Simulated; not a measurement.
# C₂H₉NSi₂: ring puckering

Method: RKS PBE-D4/def2-SVP; program: unnamed code.

### 1 The system as given

14 atoms, charge 0, spin multiplicity 1.

Atoms are counted from 1 here; the program's logs count them from 0.

Bond lengths: N1–C2 1.450 Å, N1–H6 1.028 Å, N1–H7 1.030 Å, C2–C3 1.572 Å, C2–Si5 1.942 Å, C2–H8 1.116 Å, C3–Si4 1.930 Å, C3–H9 1.112 Å, C3–H10 1.114 Å, Si4–Si5 2.346 Å, Si4–H11 1.506 Å, Si4–H12 1.504 Å, Si5–H13 1.505 Å, Si5–H14 1.510 Å. Angles: C2–N1–H6 110.2°, C2–N1–H7 110.9°, H6–N1–H7 106.2°, N1–C2–C3 120.0°, N1–C2–Si5 118.1°, N1–C2–H8 108.0°, C3–C2–Si5 97.9°, C3–C2–H8 107.3°, Si5–C2–H8 104.1°, C2–C3–Si4 99.0°, C2–C3–H9 114.6°, C2–C3–H10 109.3°, Si4–C3–H9 119.0°, Si4–C3–H10 107.0°, H9–C3–H10 107.4°, C3–Si4–Si5 76.3°, C3–Si4–H11 112.8°, C3–Si4–H12 116.7° and more.

As a file:

```xyz
14

N    -0.6144    1.8834    0.8084
C    -0.3844    0.4686    0.5905
C    -0.8168   -0.1976   -0.7662
Si    0.3461   -1.7380   -0.7291
Si    1.4467   -0.1771    0.6334
H    -0.1477    2.4362    0.0776
H    -1.6173    2.1076    0.7416
H    -0.8894   -0.0932    1.4121
H    -1.9120   -0.3513   -0.8788
H    -0.4812    0.4425   -1.6134
H    -0.2544   -2.9052    0.0097
H     0.8853   -2.2108   -2.0516
H     2.0944   -0.4377    1.9671
H     2.3320    0.7435   -0.1725
```

This geometry comes from a loose relaxation at PBE in a small basis, which is not shown.

### 3 Plan of the scan

The axes are (1) ring dihedral Si4–Si5–C2–C3: 13 values from −40.0 °; (2) dihedral H6–N1–C2–C3: 12 values from −180 to 150 °, periodic.

Energies count from the relaxed molecule at the same level. Points are written as (first, second).

(The set-up runs are not shown.)

### 4 Point (−40.0°, −120°)

Contents of input.yaml:

```yaml
crystal:
  periodic: [false, false, false]
  atoms:
    - { symbol: "N", position_ang: [-0.700876, 1.670391, 0.387069] }
    - { symbol: C, position_ang: [-0.321667, 0.297969, 0.661741] }
    - { symbol: C, position_ang: [-0.788219, -0.060911, -0.79546] }
    - { symbol: Si, position_ang: [0.219572, -1.695277, -0.602288] }
    - { symbol: Si, position_ang: [1.566577, -0.12963, 0.510686] }
    - { symbol: H, position_ang: [-0.006367, 2.427145, 0.433404] }
    - { symbol: H, position_ang: [-1.652418, 1.89064, 0.090447] }
    - { symbol: H, position_ang: [-0.909572, -0.25588, 1.424239] }
    - { symbol: H, position_ang: [-1.873339, -0.106478, -1.01025] }
    - { symbol: H, position_ang: [-0.272624, 0.60536, -1.508478] }
    - { symbol: H, position_ang: [-0.442635, -2.557562, 0.441152] }
    - { symbol: H, position_ang: [0.669009, -2.610668, -1.716977] }
    - { symbol: H, position_ang: [2.325093, -0.296469, 1.796421] }
    - { symbol: H, position_ang: [2.160354, 0.935062, -0.371459] }
basis:
  gaussian: { orbitals: def2-SVP }
hamiltonian:
  xc: pbe
  dispersion: d4
output:
  forces: true
relax:
  f_tol: 0.02
  max_steps: 50
  escape_saddle: false
  constraints: [{ sites: [3, 4, 1, 2] }, { sites: [5, 0, 1, 2] }]
scf:
  lower_state_search: "off"
```

On the command line:

```
$ dft run input.yaml --threads 1 --pin off --max-ram 2560MiB --backend cpu --events-out ev --progress --plain --runs-dir out
```

What time and memory should one allow on 1 thread of Intel Xeon 6975P-C (Granite Rapids), shared host?

About 18 s, with a peak of 0.17 GiB.
